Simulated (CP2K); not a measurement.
# GFN2-xTB run of C2H10BNSi (SMILES BC(C)N[SiH3])

What is the energy difference between two shapes of C2H10BNSi at GFN2-xTB? 

Program for the calculation: CP2K 2026.2.

4 further runs of the same task are left out: 4 set aside as unsound or not needed.

## (1) The structure to begin with

The species is C2H10BNSi (15 atoms), meant as a singlet with charge 0. As SMILES, `BC(C)N[SiH3]`. The shape comes from a force field and isn't a relaxed structure. This is one conformer, not always the lowest.

Bond lengths: B1–C2 1.560 Å, C2–C3 1.502 Å, C2–N4 1.530 Å, N4–Si5 1.839 Å, B1–H6 1.202 Å, B1–H7 1.196 Å, C2–H8 1.090 Å, C3–H9 1.104 Å, C3–H10 1.108 Å, C3–H11 1.147 Å, N4–H12 1.049 Å, Si5–H13 1.460 Å, Si5–H14 1.439 Å, Si5–H15 1.475 Å. Some angles: B1–C2–C3 107.7°, B1–C2–N4 114.4°, C3–C2–N4 107.7°, C2–N4–Si5 108.3°, B1–C2–H8 111.0°, C3–C2–H8 106.7°, N4–C2–H8 109.0°, C2–B1–H6 123.4°, C2–B1–H7 120.5°, C2–C3–H9 112.0°.

## (2) Energy and forces at GFN2-xTB

qs.inp

```
&global
    project qs
    run_type ENERGY_FORCE
    print_level MEDIUM
&end global

&force_eval
    method QS
    &dft
        &qs
            method XTB
            eps_default 1.0E-10
            &xtb
                gfn_type TBLITE
                &tblite
                    method GFN2
                &end tblite
                check_atomic_charges F
            &end xtb
        &end qs
        &poisson
            periodic NONE
            poisson_solver ANALYTIC
        &end poisson
        &scf
            scf_guess ATOMIC
            eps_scf 1.0E-07
            max_scf 150
            added_mos 4
            &diagonalization
                algorithm STANDARD
            &end diagonalization
            &mixing
                method DIRECT_P_MIXING
                alpha 0.4
            &end mixing
        &end scf
        &print
            &moments
                periodic F
                reference COM
                max_moment 1
            &end moments
            &mo ON
                energies T
                occupation_numbers T
                ndigits 6
                &each
                    qs_scf 0
                &end each
                add_last NUMERIC
            &end mo
            &hirshfeld OFF
            &end hirshfeld
        &end print
    &end dft
    &subsys
        &cell
            abc 12 12.4 12.8
            periodic NONE
        &end cell
        &coord
            UNIT bohr
            B     -2.3271977     0.1523119     2.0284320
            C     -0.1422964    -1.0153498     0.4291568
            C      1.3829016    -2.6864347     2.1444612
            N      1.6552111     0.9272886    -0.7352924
            Si     0.1366272     2.2568999    -3.5634566
            H     -1.9891257     1.6349910     3.7150126
            H     -4.4833752    -0.1789571     1.4380816
            H     -0.8851477    -2.2230738    -1.0642938
            H      2.9935152    -3.5638345     1.1500873
            H      0.2630499    -4.2061524     3.0513408
            H      2.2875135    -1.5582682     3.7579094
            H      1.9248750     2.3812439     0.5860041
            H      1.8188614     4.1449253    -4.6681904
            H     -0.4454084     0.2879943    -5.3475470
            H     -2.2315776     3.5506064    -2.8663366
        &end coord
        &topology
            &center_coordinates
            &end center_coordinates
        &end topology
    &end subsys
    &print
        &forces ON
        &end forces
    &end print
&end force_eval
```

Started as:

```bash
OMP_NUM_THREADS=1 cp2k.psmp -i qs.inp > qs.out 2>&1
```

The program printed, shortened:

```text
CP2K| version string:                                       CP2K version 2026.2
[...]
 GLOBAL| Method name                                                        CP2K
[...]
 GLOBAL| Run type                                                   ENERGY_FORCE
[...]
                             - Atoms:                                         15
[...]
                             - Spherical basis functions:                     35
[...]
 Number of electrons:                                                         30
[...]
  *** SCF run converged in    21 steps ***
[...]
  Fermi energy:                                                -0.30142237014137
[...]
 TB_DIPOLE| Moment [Debye]         -0.14910064      -0.09233165      -0.05799129
 TB_DIPOLE| Derivative [a.u.]       0.00000000       0.00000000       0.00000000
[...]
 ENERGY| Total FORCE_EVAL ( QS ) energy [hartree]            -15.248110929583172
 FORCES| Atomic forces [hartree/bohr]
 FORCES|   Atom     x               y               z               |f|
 FORCES|      1 -2.09365992E-02  2.11375405E-02  4.17792016E-03   3.00431660E-02
 FORCES|      2  1.39016693E-02  1.33640171E-02 -4.62715969E-03   1.98308842E-02
 FORCES|      3  3.21026058E-02 -8.23946750E-03  3.54755088E-02   4.85487162E-02
 FORCES|      4 -4.19386408E-02  1.53383739E-02 -1.21868197E-02   4.62885934E-02
 FORCES|      5  1.53145761E-02 -5.08044517E-04  3.28400551E-02   3.62389786E-02
 FORCES|      6  2.74172764E-03 -1.05467174E-02 -9.36038721E-03   1.43654852E-02
 FORCES|      7  1.00994989E-02 -1.84077073E-03  4.28640208E-03   1.11248172E-02
 FORCES|      8  3.83197376E-03  2.48161582E-03 -6.68228451E-03   8.09292075E-03
 FORCES|      9 -8.62315604E-03  2.60042901E-03  1.27013230E-03   9.09583900E-03
 FORCES|     10  3.75825229E-03  9.13286654E-03 -7.62627228E-03   1.24777298E-02
 FORCES|     11 -1.38370835E-02 -1.23590382E-02 -2.06080751E-02   2.77291086E-02
 FORCES|     12  1.93026418E-04 -2.04600346E-02 -1.49613794E-02   2.53474485E-02
 FORCES|     13  2.60558437E-03 -1.48043061E-03  2.20282561E-03   3.71929905E-03
[...]
```

It took 0.51 s on 1 thread of Arm Neoverse N1, shared host; peak memory 0.14 GiB.

## (3) The distorted shape at the same level

run.inp

```
&GLOBAL
  PROJECT_NAME run
  RUN_TYPE ENERGY_FORCE
  PRINT_LEVEL MEDIUM
&END GLOBAL

&FORCE_EVAL
  METHOD Quickstep
  &DFT
    &QS
      METHOD XTB
      EPS_DEFAULT 1.0E-10
      &XTB
        GFN_TYPE TBLITE
        &TBLITE
          METHOD GFN2
        &END TBLITE
        CHECK_ATOMIC_CHARGES F
      &END XTB
    &END QS
    &POISSON
      PERIODIC NONE
      POISSON_SOLVER ANALYTIC
    &END POISSON
    ! SCF settings
    &SCF
      SCF_GUESS ATOMIC
      EPS_SCF 1.0E-07
      MAX_SCF 150
      ADDED_MOS 4
      &DIAGONALIZATION
        ALGORITHM STANDARD
      &END DIAGONALIZATION
      &MIXING
        METHOD DIRECT_P_MIXING
        ALPHA 0.4
      &END MIXING
    &END SCF
    &PRINT
      &MOMENTS
        PERIODIC F
        REFERENCE COM
        MAX_MOMENT 1
      &END MOMENTS
      &MO ON
        ENERGIES T
        OCCUPATION_NUMBERS T
        NDIGITS 6
        &EACH
          QS_SCF 0
        &END EACH
        ADD_LAST NUMERIC
      &END MO
      &HIRSHFELD OFF
      &END HIRSHFELD
    &END PRINT
  &END DFT
  &SUBSYS
    &CELL
      ABC 12 12.5 13.1
      PERIODIC NONE
    &END CELL
    &COORD
      UNIT bohr
      B     -2.6308049     0.1553733     1.9823359
      C     -0.2439939    -0.9307487     0.2377313
      C      1.3346550    -2.4977247     2.0130478
      N      1.7155803     1.4134622    -0.8461362
      Si     0.3771553     2.3998445    -3.9077476
      H     -2.0209865     1.5978976     3.8804128
      H     -4.5086881    -0.1979620     1.5991240
      H     -1.0059919    -2.2419843    -0.9552981
      H      3.0128754    -3.8226703     0.8792291
      H      0.2130950    -4.2603441     3.1263723
      H      2.3825894    -1.1650993     4.0686465
      H      1.8886225     2.5304378     0.7494616
      H      1.7727067     4.2765882    -4.7834524
      H     -0.0703224     0.0527045    -5.4770783
      H     -2.2656701     3.7542074    -2.7806356
    &END COORD
    &TOPOLOGY
      &CENTER_COORDINATES
      &END CENTER_COORDINATES
    &END TOPOLOGY
  &END SUBSYS
  &PRINT
    &FORCES ON
    &END FORCES
  &END PRINT
&END FORCE_EVAL
```

Started as:

```bash
OMP_NUM_THREADS=1 cp2k.psmp run.inp > run.out
```

The program printed, shortened:

```text
CP2K| version string:                                       CP2K version 2026.2
[...]
 GLOBAL| Method name                                                        CP2K
[...]
 GLOBAL| Run type                                                   ENERGY_FORCE
[...]
                             - Atoms:                                         15
[...]
                             - Spherical basis functions:                     35
[...]
 Number of electrons:                                                         30
[...]
  *** SCF run converged in    22 steps ***
[...]
  Fermi energy:                                                -0.30634988356625
[...]
 TB_DIPOLE| Moment [Debye]         -0.31743341      -0.24712381      -0.86804842
 TB_DIPOLE| Derivative [a.u.]       0.00000000       0.00000000       0.00000000
[...]
 ENERGY| Total FORCE_EVAL ( QS ) energy [hartree]            -15.114448923715283
 FORCES| Atomic forces [hartree/bohr]
 FORCES|   Atom     x               y               z               |f|
 FORCES|      1  1.33657673E-01  4.61296670E-02  3.33603306E-02   1.45276396E-01
 FORCES|      2  3.15172272E-02  7.06461385E-02  5.97314440E-02   9.77346300E-02
 FORCES|      3  4.88287894E-02 -5.01446336E-02  5.67714852E-02   9.01206774E-02
 FORCES|      4 -6.09157060E-02 -5.07394254E-02 -6.64028063E-03   7.95569346E-02
 FORCES|      5 -6.25959940E-02 -6.29228691E-02  8.88090330E-02   1.25557119E-01
 FORCES|      6 -9.84495723E-03 -2.35484090E-02 -3.01007474E-02   3.94652472E-02
 FORCES|      7 -9.89225735E-02 -2.22160680E-02 -2.08159982E-02   1.03501377E-01
 FORCES|      8 -7.96701180E-03 -1.95545365E-02 -5.13981295E-02   5.55663647E-02
 FORCES|      9 -3.84459739E-02  4.55503843E-02  3.17391907E-02   6.75300426E-02
 FORCES|     10  1.95587405E-02  4.94300975E-02 -2.85697749E-02   6.03499040E-02
 FORCES|     11 -2.64135474E-02 -3.87801590E-02 -6.54006586E-02   8.04911322E-02
 FORCES|     12 -3.40876362E-03 -6.09565218E-03 -2.28803115E-02   2.39224852E-02
 FORCES|     13  5.00855319E-02  6.11958228E-02 -3.37507253E-02   8.59802343E-02
[...]
```

Run time: 0.53 s. Hardware: 1 thread of Arm Neoverse N1, shared host; peak memory 0.14 GiB.

## (4) What came out

At GFN2-xTB:

| quantity | value |
| --- | --- |
| first shape: total energy | -15.24811 Eh |
| first shape: dipole moment (from atomic charges alone) | 0.18 D |
| first shape: HOMO energy | -9.90 eV |
| first shape: LUMO energy | -7.31 eV |
| first shape: HOMO–LUMO gap | 2.60 eV |
| first shape: largest force on an atom | 2.496 eV/Å |
| distorted shape: total energy | -15.11445 Eh |
| distorted shape: dipole moment (from atomic charges alone) | 0.96 D |
| distorted shape: HOMO energy | -9.67 eV |
| distorted shape: LUMO energy | -7.44 eV |
| distorted shape: HOMO–LUMO gap | 2.23 eV |
| distorted shape: largest force on an atom | 7.470 eV/Å |
| energy change with the atoms displaced | 3.637 eV |

**Reading.** With the atoms displaced the energy rises by 3.64 eV (84 kcal/mol). The first shape isn't relaxed at this level, so the change isn't measured from a minimum. The largest force (first shape) is 2.50 eV/Å: the shape isn't a stationary point for this species at this level. The dipole (first shape) comes from point charges on the atoms alone, without atomic dipoles, so it is partial. The dipole (distorted shape) comes from point charges on the atoms alone, without atomic dipoles, so it is partial.
